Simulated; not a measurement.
# Rb3N2: a trial structure relaxed, part 2 of 3

Aim: relax Rb3N2 from this start, anti-tetradymite type (R-3m, No. 166), and see where it ends.

DFT PBE, scalar-relativistic, plane waves, PAW. Earlier steps stand in the parts before.

## 4. Full relaxation

Contents of input.yaml:

```yaml
crystal:
  lattice:
    - [2.2102798645, 1.2761056747, 9.8919807751]
    - [-2.2102798645, 1.2761056747, 9.8919807751]
    - [0.0, -2.5522113495, 9.8919807751]
  atoms:
    - { symbol: Rb, position: [0.0, 0.0, 0.0] }
    - { symbol: Rb, position: [0.2288689899, 0.2288689899, 0.2288689899] }
    - { symbol: Rb, position: [0.7711310101, 0.7711310101, 0.7711310101] }
    - { symbol: "N", position: [0.3993368323, 0.3993368323, 0.3993368323], spin: 1.53 }
    - { symbol: "N", position: [0.6006631677, 0.6006631677, 0.6006631677], spin: 1.53 }
basis:
  ecutwfc: 420
kpoints:
  mp_grid: { grid: [12, 12, 12] }
hamiltonian:
  xc: pbe
scf:
  occupations: { method: gaussian, width: 0.1 }
output:
  forces: true
  stress: true
  eigenvalues: true
  populations: true
magnetization:
  spin_polarized: true
relax:
  adjacent_minimum: "off"
  f_tol: 0.01
  max_steps: 80
  cell: { stress_tol: 0.05 }
```

The run is started by

```bash
dft run input.yaml --threads 1 --pin off --max-ram 2560MiB --backend cpu --events-out ev --progress --plain --runs-dir out
```

Standard output:

```text
Warning: RAYON_NUM_THREADS=1 ignored (pool sized by the plan → 1); use --threads N
basis.fft_grid_basis auto: the FFT boxes are laid along the combinations [[1, 0, -1], [0, 1, -1], [0, 0, 1]] of the cell's own vectors, 4.421, 4.421 and 10.216 Å long. The dense box has 30×30×72 points. Along the cell's own vectors, as sized, it would have 72×72×72, 5.76 times as many. Of the 12 symmetry operations that the crystal satisfies within crystal.symmetry.tolerance (time reversal apart; of a slab, those that keep its plane) the dense box along the cell's own vectors carries 12, and the one as laid loses 8 of those. basis.fft_grid_basis: typed keeps the cell's own vectors: state it where this run's energies or levels are differenced outside the engine with another run's, or held beside a run that keeps those vectors.
Engine: dft, x86_64-unknown-linux-gnu
Pseudopotentials: kind: paw
Pseudopotential: Rb, paw, valence charge 9, recommended cutoff 420 eV (normal), Rb.paw
Pseudopotential: N, paw, valence charge 5, recommended cutoff 420 eV (normal), N.paw
Functional definition: PBE
  parameter kappa = 0.804
  parameter beta = 0.06672455060314922
  exchange = pbe_x(kappa = kappa, mu = beta*pi^2/3)
  correlation = pbe_c(beta = beta)
Crystal: 5 atoms, lattice volume = 167.405 Å³
Basis set: ecut = 420 eV, 3255 PW (Γ), FFT grids on a1−a3, a2−a3, a3, exchange–correlation on 60×60×144 points (8 copies of the dense FFT grid, shifted against one another)
Bands: 26, of which v1, the nominal top of the filled ones, is band 19 counted from 1 (18 counted from 0)
Symmetry: 12 space group operations
Space group: R-3m (ITA 166), of the structure as read, at distance tolerance 5.5e-5 Å
Magnetic group: BNS 166.97 (UNI 1327), of the structure as read, at distance tolerance 5.5e-5 Å
k-points: 189 of 1728
Non-local potential: Rb, projectors of the file, l = 0: 3, l = 1: 2, l = 2: 2
Non-local potential: N, projectors of the file, l = 0: 2, l = 1: 2, l = 2: 1
PAW form: soft (Blöchl's): semilocal exchange-correlation on the pseudo side does not see the compensation charge
PAW one-centre angular grid: Rb, 110 points (default); XC on 64 Gauss nodes
PAW one-centre angular grid: N, 110 points (default); XC on 64 Gauss nodes
Initial density: superposition of atomic densities (chi_scale 0.1, normalization cell, long waves kept (reshape's long-wave potential 0.44 eV rms))
Starting moments: Σ|m| = 3.06 μB on 2 of 5 sites
Initial wavefunctions: pseudopotential atomic-orbital guess
Functional: x = pbe(κ = 0.804, μ = 0.2195149727645171), c = pbe(β = 0.06672455060314922)
SCF iter   1: F=—  HF=-10565.494659 eV  |F-HF|=—  |Δ(HF+E_count)|=         —  Δρ=1.93e-2 (↑1.93e-2 ↓1.81e-2)  dr2=2.93e0  dr2_m=7.84e-3  M=3.093 μB ∫|m|=3.494 μB  β_m=1.00  ethr=3.10e-3  ⟨swp⟩=8.0  Hψ=50795  notcnv=0
preconditioner: auto → Kerker (q_TF=auto, 2.121 Å⁻¹)  [metal: Δε(μ)=0.006 eV  Ē_g=11.656 eV  σ=0.100 eV  W_gap=0.03  n_scr=30 (ndim 8)  ℏωp=16.0 eV  f_vac=0.000  D(μ)=6.11/eV (n_scr^D=44)]
spin=Collinear: Kerker preconditioning applied to the charge; magnetization (m = ρ↑ − ρ↓) channel mixes plain (no charge-response kernel on spin).
SCF iter   2: F=—  HF=-10565.063441 eV  |F-HF|=—  |Δ(HF+E_count)|=   4.31e-1  Δρ=9.04e-3 (↑8.19e-3 ↓9.04e-3)  dr2=7.58e-1  dr2_m=1.39e-3  M=3.000 μB ∫|m|=3.483 μB  β_m=1.00  ethr=3.10e-3  ⟨swp⟩=2.4  Hψ=16858  notcnv=0  defer=561
SCF iter   3: F=—  HF=-10564.945151 eV  |F-HF|=—  |Δ(HF+E_count)|=   1.18e-1  Δρ=4.20e-3 (↑4.19e-3 ↓4.20e-3)  dr2=2.72e-1  dr2_m=1.13e-3  M=3.000 μB ∫|m|=3.420 μB  β_m=1.00  ethr=2.05e-3  ⟨swp⟩=2.0  Hψ=12919  notcnv=0  defer=563
SCF iter   4: F=—  HF=-10564.914857 eV  |F-HF|=—  |Δ(HF+E_count)|=   3.03e-2  Δρ=2.23e-3 (↑2.09e-3 ↓2.23e-3)  dr2=4.63e-2  dr2_m=8.53e-5  M=3.000 μB ∫|m|=3.397 μB  β_m=1.00  ethr=7.34e-4  ⟨swp⟩=2.7  Hψ=17591  notcnv=0  defer=563
SCF iter   5: F=—  HF=-10564.925476 eV  |F-HF|=—  |Δ(HF+E_count)|=   1.06e-2  Δρ=1.86e-3 (↑1.63e-3 ↓1.86e-3)  dr2=2.59e-2  dr2_m=2.01e-4  M=3.000 μB ∫|m|=3.392 μB  β_m=1.00  ethr=1.25e-4  ⟨swp⟩=1.4  Hψ=9544  notcnv=0  defer=563
SCF iter   6: F=—  HF=-10564.937613 eV  |F-HF|=—  |Δ(HF+E_count)|=   1.21e-2  Δρ=1.07e-3 (↑6.00e-4 ↓1.07e-3)  dr2=4.09e-3  dr2_m=4.91e-4  M=3.000 μB ∫|m|=3.377 μB  β_m=0.30  ethr=6.99e-5  ⟨swp⟩=2.5  Hψ=17660  notcnv=0  defer=563
SCF iter   7: F=—  HF=-10564.939787 eV  |F-HF|=—  |Δ(HF+E_count)|=   2.17e-3  Δρ=8.91e-4 (↑5.87e-4 ↓8.91e-4)  dr2=2.46e-3  dr2_m=5.24e-4  M=3.000 μB ∫|m|=3.370 μB  β_m=0.30  ethr=1.11e-5  ⟨swp⟩=1.5  Hψ=10416  notcnv=0  defer=563
SCF iter   8: F=—  HF=-10564.940937 eV  |F-HF|=—  |Δ(HF+E_count)|=   1.15e-3  Δρ=7.65e-4 (↑7.65e-4 ↓3.86e-4)  dr2=9.24e-4  dr2_m=4.46e-4  M=3.000 μB ∫|m|=3.362 μB  β_m=0.30  ethr=6.66e-6  ⟨swp⟩=2.4  Hψ=16151  notcnv=0  defer=563
SCF iter   9: F=—  HF=-10564.941423 eV  |F-HF|=—  |Δ(HF+E_count)|=   4.86e-4  Δρ=7.90e-4 (↑5.22e-4 ↓7.90e-4)  dr2=6.31e-4  dr2_m=6.32e-4  M=3.000 μB ∫|m|=3.363 μB  β_m=0.30  ethr=2.50e-6  ⟨swp⟩=1.0  Hψ=9263  notcnv=0  defer=563
Mixer restart at iter 9: flushing history
spin-set hold released at iteration 9 (site moments contracting): the magnetisation degrees of freedom join the quasi-Newton model from the next iteration; the mixer history was flushed
SCF iter  10: F=—  HF=-10564.941942 eV  |F-HF|=—  |Δ(HF+E_count)|=   5.19e-4  Δρ=1.07e-3 (↑4.00e-4 ↓1.07e-3)  dr2=8.08e-4  dr2_m=7.99e-4  M=3.000 μB ∫|m|=3.364 μB  β_m=0.65  ethr=1.71e-6  ⟨swp⟩=1.0  Hψ=9269  notcnv=0  defer=563
SCF iter  11: F=—  HF=-10564.943099 eV  |F-HF|=—  |Δ(HF+E_count)|=   1.16e-3  Δρ=1.52e-3 (↑2.38e-4 ↓1.52e-3)  dr2=1.64e-3  dr2_m=1.16e-3  M=3.000 μB ∫|m|=3.365 μB  β_m=0.35  ethr=1.71e-6  ⟨swp⟩=2.0  Hψ=13626  notcnv=0  defer=563
SCF iter  12: F=-10564.945890 eV  HF=-10564.944835 eV  |F-HF|=1.06e-3  |Δ(HF+E_count)|=   1.74e-3  Δρ=1.83e-3 (↑2.19e-4 ↓1.83e-3)  dr2=2.63e-3  dr2_m=1.55e-3  M=3.000 μB ∫|m|=3.366 μB  β_m=0.28  ethr=1.71e-6  ⟨swp⟩=2.0  Hψ=15246  notcnv=0  defer=563
SCF iter  13: F=-10564.947696 eV  HF=-10564.946529 eV  |F-HF|=1.17e-3  |Δ(HF+E_count)|=   1.69e-3  Δρ=2.00e-3 (↑2.39e-4 ↓2.00e-3)  dr2=3.31e-3  dr2_m=1.84e-3  M=3.000 μB ∫|m|=3.366 μB  β_m=0.43  ethr=1.71e-6  ⟨swp⟩=2.0  Hψ=15282  notcnv=0  defer=563
SCF iter  14: F=-10564.951343 eV  HF=-10564.950061 eV  |F-HF|=1.28e-3  |Δ(HF+E_count)|=   3.53e-3  Δρ=2.23e-3 (↑2.76e-4 ↓2.23e-3)  dr2=4.36e-3  dr2_m=2.26e-3  M=3.000 μB ∫|m|=3.366 μB  β_m=0.61  ethr=1.71e-6  ⟨swp⟩=2.0  Hψ=15929  notcnv=0  defer=561
SCF iter  15: F=-10564.958149 eV  HF=-10564.957026 eV  |F-HF|=1.12e-3  |Δ(HF+E_count)|=   6.96e-3  Δρ=2.24e-3 (↑2.67e-4 ↓2.24e-3)  dr2=4.47e-3  dr2_m=2.26e-3  M=3.000 μB ∫|m|=3.358 μB  β_m=0.10  ethr=1.71e-6  ⟨swp⟩=2.5  Hψ=17317  notcnv=0  defer=558
SCF iter  16: F=-10564.964261 eV  HF=-10564.964311 eV  |F-HF|=4.92e-5  |Δ(HF+E_count)|=   7.28e-3  Δρ=8.32e-4 (↑3.31e-4 ↓8.32e-4)  dr2=1.18e-3  dr2_m=3.81e-4  M=3.000 μB ∫|m|=3.336 μB  β_m=0.75  ethr=1.71e-6  ⟨swp⟩=3.2  Hψ=21085  notcnv=0  defer=558
SCF iter  17: F=-10564.959161 eV  HF=-10564.958044 eV  |F-HF|=1.12e-3  |Δ(HF+E_count)|=   6.27e-3  Δρ=2.05e-3 (↑1.53e-4 ↓2.05e-3)  dr2=2.92e-3  dr2_m=1.77e-3  M=3.000 μB ∫|m|=3.349 μB  β_m=0.69  ethr=1.71e-6  ⟨swp⟩=2.9  Hψ=20622  notcnv=0  defer=556  recentre
SCF iter  18: F=-10564.949819 eV  HF=-10564.941037 eV  |F-HF|=8.78e-3  |Δ(HF+E_count)|=   1.70e-2  Δρ=7.45e-3 (↑3.14e-4 ↓7.45e-3)  dr2=4.28e-2  dr2_m=2.02e-2  M=3.000 μB ∫|m|=3.305 μB  β_m=0.75  ethr=1.71e-6  ⟨swp⟩=3.9  Hψ=29460  notcnv=0  defer=555  recentre
SCF iter  19: F=-10564.963412 eV  HF=-10564.962934 eV  |F-HF|=4.78e-4  |Δ(HF+E_count)|=   2.19e-2  Δρ=1.75e-3 (↑6.26e-5 ↓1.75e-3)  dr2=2.56e-3  dr2_m=1.21e-3  M=3.000 μB ∫|m|=3.346 μB  β_m=0.67  ethr=1.71e-6  ⟨swp⟩=3.9  Hψ=31405  notcnv=0  defer=561
SCF iter  20: F=-10564.965896 eV  HF=-10564.965878 eV  |F-HF|=1.77e-5  |Δ(HF+E_count)|=   2.94e-3  Δρ=5.60e-4 (↑8.86e-5 ↓5.60e-4)  dr2=3.07e-4  dr2_m=1.36e-4  M=3.000 μB ∫|m|=3.329 μB  β_m=0.84  ethr=1.71e-6  ⟨swp⟩=3.0  Hψ=20617  notcnv=0  defer=562
SCF iter  21: F=-10564.965944 eV  HF=-10564.965891 eV  |F-HF|=5.27e-5  |Δ(HF+E_count)|=   1.33e-5  Δρ=6.02e-4 (↑3.70e-5 ↓6.02e-4)  dr2=2.79e-4  dr2_m=1.42e-4  M=3.000 μB ∫|m|=3.328 μB  β_m=0.92  ethr=8.30e-7  ⟨swp⟩=1.0  Hψ=11039  notcnv=0  defer=596
SCF iter  22: F=-10564.966151 eV  HF=-10564.966156 eV  |F-HF|=5.68e-6  |Δ(HF+E_count)|=   2.65e-4  Δρ=3.72e-5 (↑3.72e-5 ↓3.54e-5)  dr2=1.03e-5  dr2_m=6.82e-7  M=3.000 μB ∫|m|=3.332 μB  β_m=0.96  ethr=7.53e-7  ⟨swp⟩=2.0  Hψ=15382  notcnv=0  defer=595
SCF iter  23: F=-10564.966143 eV  HF=-10564.966139 eV  |F-HF|=4.21e-6  |Δ(HF+E_count)|=   1.77e-5  Δρ=1.54e-4 (↑4.61e-6 ↓1.54e-4)  dr2=1.70e-5  dr2_m=9.05e-6  M=3.000 μB ∫|m|=3.331 μB  β_m=0.96  ethr=2.77e-8  ⟨swp⟩=2.4  Hψ=15854  notcnv=0  defer=599
SCF iter  24: F=-10564.966155 eV  HF=-10564.966155 eV  |F-HF|=1.83e-7  |Δ(HF+E_count)|=   1.66e-5  Δρ=3.01e-5 (↑1.89e-6 ↓3.01e-5)  dr2=6.87e-7  dr2_m=3.46e-7  M=3.000 μB ∫|m|=3.332 μB  β_m=0.98  ethr=2.77e-8  ⟨swp⟩=2.0  Hψ=15413  notcnv=0  defer=599
SCF iter  25: F=-10564.966156 eV  HF=-10564.966156 eV  |F-HF|=5.12e-9  |Δ(HF+E_count)|=   6.82e-7  Δρ=5.80e-6 (↑6.49e-7 ↓5.80e-6)  dr2=3.55e-8  dr2_m=1.23e-8  M=3.000 μB ∫|m|=3.332 μB  β_m=0.99  ethr=2.70e-10  ⟨swp⟩=10.5  Hψ=52370  notcnv=0
iter 26 did not close the SCF: its close was put off until two iterations running show no level that it waits for move by more than its bar (scf_convergence_deferred on its scf_iter line)
SCF iter  26: F=-10564.966156 eV  HF=-10564.966156 eV  |F-HF|=6.49e-10  |Δ(HF+E_count)|=   2.59e-8  Δρ=1.24e-6 (↑2.14e-7 ↓1.24e-6)  dr2=2.24e-9  dr2_m=5.71e-10  M=3.000 μB ∫|m|=3.332 μB  β_m=0.99  ethr=9.59e-11  ⟨swp⟩=3.9  Hψ=27176  notcnv=0
SCF iter  27: F=-10564.966156 eV  HF=-10564.966156 eV  |F-HF|=1.09e-10  |Δ(HF+E_count)|=   1.81e-9  Δρ=1.01e-7 (↑6.77e-8 ↓1.01e-7)  dr2=9.48e-11  dr2_m=1.45e-12  M=3.000 μB ∫|m|=3.332 μB  ethr=6.05e-12  ⟨swp⟩=1.0  Hψ=26750  notcnv=0
at 4 of the mixer's solves, the last at iteration 14, it left a direction of its history that read negative out of its fit and stepped the other way along it
SCF 1 converged in 27 iterations: F = -10564.966156 eV  dr2 = 9.48e-11
relax step   1: F+E_penalty+E_count = -10564.96615581 eV  Δ(F+E_penalty+E_count) = +0.000e0 eV  max|allowed force component| = 2.743e-2 eV/Å  Δτ_max = 0.0000 Å  P = +0.309 GPa  Ω = 167.405 Å³  (27 SCF iters, dr2 threshold 1.00e-7 eV, accepted)
[... from here on, the SCF cycles and remarks between the steps are left out ...]
relax step   2: F+E_penalty+E_count = -10564.97255648 eV  Δ(F+E_penalty+E_count) = -6.401e-3 eV  max|allowed force component| = 9.504e-3 eV/Å  Δτ_max = 0.0968 Å  P = +0.124 GPa  Ω = 172.695 Å³  energy of the carried Pulay correction = -3.512e-3 eV  (11 SCF iters, dr2 threshold 3.20e-7 eV, accepted)
relax step   3: F+E_penalty+E_count = -10564.97205586 eV  Δ(F+E_penalty+E_count) = +5.006e-4 eV  max|allowed force component| = 1.018e-2 eV/Å  Δτ_max = 0.0399 Å  P = -0.012 GPa  Ω = 175.593 Å³  energy of the carried Pulay correction = -5.390e-3 eV  (12 SCF iters, dr2 threshold 4.14e-8 eV, accepted)
relax step   4: F+E_penalty+E_count = -10564.97190393 eV  Δ(F+E_penalty+E_count) = +1.519e-4 eV  max|allowed force component| = 4.408e-3 eV/Å  Δτ_max = 0.0164 Å  P = +0.000 GPa  Ω = 176.264 Å³  energy of the carried Pulay correction = -5.820e-3 eV  (9 SCF iters, dr2 threshold 8.31e-9 eV, accepted)
relax step   5: F+E_penalty+E_count = -10564.97190983 eV  Δ(F+E_penalty+E_count) = -5.903e-6 eV  max|allowed force component| = 5.203e-3 eV/Å  Δτ_max = 0.0039 Å  P = +0.005 GPa  Ω = 176.506 Å³  energy of the carried Pulay correction = -5.975e-3 eV  (11 SCF iters, accepted)
relax step   6: F+E_penalty+E_count = -10564.97180791 eV  Δ(F+E_penalty+E_count) = +1.019e-4 eV  max|allowed force component| = 1.512e-3 eV/Å  Δτ_max = 0.0069 Å  P = +0.004 GPa  Ω = 177.001 Å³  energy of the carried Pulay correction = -6.291e-3 eV  (12 SCF iters, accepted)
relax step   7: F+E_penalty+E_count = -10564.98078567 eV  Δ(F+E_penalty+E_count) = -8.978e-3 eV  max|allowed force component| = 1.713e-3 eV/Å  Δτ_max = 0.0000 Å  P = +0.077 GPa  Ω = 177.001 Å³  stress off target by 1.25e-1 GPa  SCF on the basis re-selected at this cell (its energy is not comparable with the rows above)  (10 SCF iters)
relax step   8: F+E_penalty+E_count = -10564.98009637 eV  Δ(F+E_penalty+E_count) = +6.893e-4 eV  max|allowed force component| = 2.122e-3 eV/Å  Δτ_max = 0.0302 Å  P = +0.020 GPa  Ω = 179.934 Å³  energy of the carried Pulay correction = -2.231e-3 eV  (10 SCF iters, dr2 threshold 3.91e-8 eV, accepted)
relax step   9: F+E_penalty+E_count = -10564.97915381 eV  Δ(F+E_penalty+E_count) = +9.426e-4 eV  max|allowed force component| = 7.366e-4 eV/Å  Δτ_max = 0.0196 Å  P = -0.001 GPa  Ω = 181.350 Å³  energy of the carried Pulay correction = -3.336e-3 eV  (14 SCF iters, accepted)
relax step  10: F+E_penalty+E_count = -10564.98321739 eV  Δ(F+E_penalty+E_count) = -4.064e-3 eV  max|allowed force component| = 5.757e-4 eV/Å  Δτ_max = 0.0000 Å  P = +0.016 GPa  Ω = 181.350 Å³  stress off target by 5.16e-2 GPa  SCF on the basis re-selected at this cell (its energy is not comparable with the rows above)  (9 SCF iters)
relax step  11: F+E_penalty+E_count = -10564.98232074 eV  Δ(F+E_penalty+E_count) = +8.966e-4 eV  max|allowed force component| = 7.057e-4 eV/Å  Δτ_max = 0.0223 Å  P = +0.002 GPa  Ω = 183.122 Å³  energy of the carried Pulay correction = -1.338e-3 eV  (9 SCF iters, dr2 threshold 6.65e-9 eV, accepted)
relax step  12: F+E_penalty+E_count = -10564.98378599 eV  Δ(F+E_penalty+E_count) = -1.465e-3 eV  max|allowed force component| = 6.221e-4 eV/Å  Δτ_max = 0.0000 Å  P = +0.006 GPa  Ω = 183.122 Å³  stress off target by 3.05e-2 GPa  SCF on the basis re-selected at this cell (its energy is not comparable with the rows above)  (10 SCF iters)
basis re-selected at this cell: Δ(F+E_penalty+E_count) = -1.465e-3 eV, ΔP = +0.004 GPa vs the last step (what re-selecting the basis moved, of the pressure what is left beyond the Pulay correction that the steps carried, after the strain that the cell walked since its last selection, with what the two solves' SCF thresholds leave and, on support functions, any second-order correction that the steps lacked; it is no measure of the basis error at this ecutwfc). This SCF's stress stands 3.05e-2 GPa from its target on what of the cell is left free (relax.cell.stress_tol is 5.00e-2 GPa) and its largest allowed force component is 6.22e-4 eV/Å (relax.f_tol is 1.00e-2 eV/Å): within both
SCF converged after 10 iterations
Magnetization: 3.0014 μB (20.0007 up, 16.9993 down)
Absolute magnetization: 3.3838 μB (∫|ρ↑−ρ↓|, with the PAW one-centre terms)
Spin contamination: 0.1132 ħ² per cell (⟨S²⟩ above its minimum at these occupations)
Per-site moments (μB) at R_I (Å): [(0.013027742655213333, 1.3313496561530882), (0.027460068313323607, 1.1620099525770085), (0.027460068313323267, 1.1620099525770087), (1.4080436400550578, 1.1620099525770087), (1.408043640055058, 1.1620099525770085)]
Free energy (F): -10564.983786 eV
Harris-Foulkes:  -10564.983786 eV  (|F-HF|=1.82e-12)
Internal energy: -10564.959753 eV  (E = F + TS)
E sigma→0 (E₀):  -10564.971769 eV
Entropy (-TS):   -0.024033 eV (-4.807 meV/atom)
Fermi energy:    3.469043 eV
--- Per-component energies (eV) ---
  E_band       = -294.753452
  E_kinetic    = 825.709711
  E_local      = -2647.196987  (includes V_loc(G=0)·N_el)
  E_nonlocal   = 613.937274
  E_hartree    = 809.234262
  E_xc         = -508.618553
  E_vxc        = -558.728161  (∫ρ·V_xc dr)
  E_paw        = -8106.604018  (= ΣΔE_a)
  E_vpaw       = -146.943916  (= ΣTr[D̂ρ^β])
  E_aug_tail   = 0.000166  (compensation charges beyond the density's cutoff)
  E_ewald      = -1551.421607
  E_smearing   = -0.024033  (= −TS)
  E_closure    = 0.000000  (closes the sum)
  Σ components = -10564.983786   (vs F -10564.983786, Δ=0.00e0)
--- Forces (eV/Å), atoms counted from 1 ---
  atom   1  Rb     0.00000000     0.00000000    -0.00000000
  atom   2  Rb     0.00000000    -0.00000000     0.00062211
  atom   3  Rb     0.00000000     0.00000000    -0.00062211
  atom   4  N      0.00000000    -0.00000000     0.00048196
  atom   5  N      0.00000000     0.00000000    -0.00048196
  max |Σ_I F_I| component: 1.08e-19 eV/Å
--- Stress (GPa, compression-positive) ---
       -0.006240       0.000000      -0.000000
        0.000000      -0.006240      -0.000000
        0.000000      -0.000000       0.030476
  P = ⅓ Tr σ = 0.0060 GPa (0.060 kbar)
--- Band table (eV; the first three rows and the last of 378) ---
  k-point 0 ↑: bands = ["-23.7834", "-23.7797", "-23.3735", "-9.6952", "-9.5972", "-7.8140", "-7.7745", "-7.7745", "-7.7736", "-7.7736", "-7.7619", "-7.3805", "-7.3538", "-7.3538", "1.4841", "1.4841", "1.6059", "1.6059", "1.6499", "2.1672", "3.5103", "6.4216", "6.7028", "8.0095", "8.9750", "8.9750"]
  k-point 1 ↑: bands = ["-23.7821", "-23.7785", "-23.3726", "-9.7002", "-9.6131", "-7.8995", "-7.8653", "-7.7811", "-7.7788", "-7.6907", "-7.6761", "-7.3853", "-7.3565", "-7.3556", "1.4682", "1.4964", "1.5569", "1.6134", "1.6952", "2.1926", "3.6130", "6.4677", "6.8049", "7.9401", "8.6918", "9.0078"]
  k-point 2 ↑: bands = ["-23.7783", "-23.7752", "-23.3702", "-9.7159", "-9.6563", "-7.9837", "-7.9499", "-7.7983", "-7.7936", "-7.6227", "-7.6019", "-7.3984", "-7.3639", "-7.3535", "1.4403", "1.4478", "1.5287", "1.6342", "1.8217", "2.2442", "3.8765", "6.6071", "7.0854", "7.7202", "8.3119", "8.7632"]
[... 1 line left out ...]
--- Relaxed structure (9 steps of the walk, 9 accepted, 3 SCFs on fresh bases) ---
  F+E_penalty+E_count = -10564.98378599 eV   max|allowed force component| = 6.221e-4 eV/Å   (the final SCF, on the basis selected at the relaxed cell)
  cell:  # Å, volume = 183.1220 Å³
    - [2.2327703013952775, 1.2890905345312993, 10.603805827187516]
    - [-2.2327703013952775, 1.2890905345312993, 10.603805827187516]
    - [3.0410533942509568e-34, -2.5781810691161975, 10.603805827181]
  atoms:
    - { symbol: Rb, position: [-1.8413497672487123e-19, -1.841349767248711e-19, -1.841349767217583e-19] }
    - { symbol: Rb, position: [0.23661653403545002, 0.23661653403545002, 0.23661653403544997] }
    - { symbol: Rb, position: [0.7633834659645501, 0.7633834659645501, 0.76338346596455] }
    - { symbol: N, position: [0.39436818904353615, 0.39436818904353615, 0.39436818904353615] }
    - { symbol: N, position: [0.6056318109564639, 0.6056318109564639, 0.6056318109564638] }
--- Löwdin populations: 5 sites ---
  site symbol       q [e]    m [muB]
     0     Rb      8.2864    -0.0562
     1     Rb      8.2787    -0.0849
     2     Rb      8.2787    -0.0849
     3      N      5.9273     1.6209
     4      N      5.9273     1.6209
  spilling = 0.008152 (of n_electrons = 37.000000)
```

Wall time 12 min (1 thread of Intel Xeon 6975P-C (Granite Rapids), shared host); peak memory 1.4 GiB.

Step by step:

| step | energy from step 1 (eV/cell) | largest force component (eV/Å) | pressure (GPa) | volume (Å³) |
| --- | --- | --- | --- | --- |
| 1 | 0.0000 | 0.0274 | 0.31 | 167.41 |
| 2 | -0.0064 | 0.0095 | 0.12 | 172.69 |
| 3 | -0.0059 | 0.0102 | -0.01 | 175.59 |
| 4 | -0.0057 | 0.0044 | 0.00 | 176.26 |
| 5 | -0.0058 | 0.0052 | 0.01 | 176.51 |
| 6 | -0.0057 | 0.0015 | 0.00 | 177.00 |
| 7 | -0.0146 | 0.0017 | 0.08 | 177.00 |
| 8 | -0.0139 | 0.0021 | 0.02 | 179.93 |
| 9 | -0.0130 | 0.0007 | 0.00 | 181.35 |
| 10 | -0.0171 | 0.0006 | 0.02 | 181.35 |
| 11 | -0.0162 | 0.0007 | 0.00 | 183.12 |
| 12 | -0.0176 | 0.0006 | 0.01 | 183.12 |

Step 1 is the start. Steps 7, 10, 12 each repeat the geometry before them on a plane-wave basis chosen anew, so the energy can jump there without any move.

Lengths and angles in the start's conventional setting:

|  | before | after | change |
| --- | --- | --- | --- |
| a (Å) | 4.421 | 4.466 | +1.0 % |
| b (Å) | 4.421 | 4.466 | +1.0 % |
| c (Å) | 29.676 | 31.811 | +7.2 % |
| volume (Å³/atom) | 33.48 | 36.62 | +9.4 % |
| shortest distance (Å) | 2.796 | 2.817 | +0.8 % |
| space group (0.01 Å) | R-3m | R-3m | same |

Forces and stress were held to the start's 12 operations: a distortion of lower symmetry was not tested.

By site:

| atom | moment in the atom's sphere (μB) | Löwdin electrons |
| --- | --- | --- |
| Rb1 | 0.01 | 8.29 |
| Rb2 | 0.03 | 8.28 |
| Rb3 | 0.03 | 8.28 |
| N4 | 1.41 | 5.93 |
| N5 | 1.41 | 5.93 |

The Löwdin counts miss 0.30 of the 37 electrons, which the atomic orbitals do not span, so they are no charges.

(Continued in part 3 of 3.)
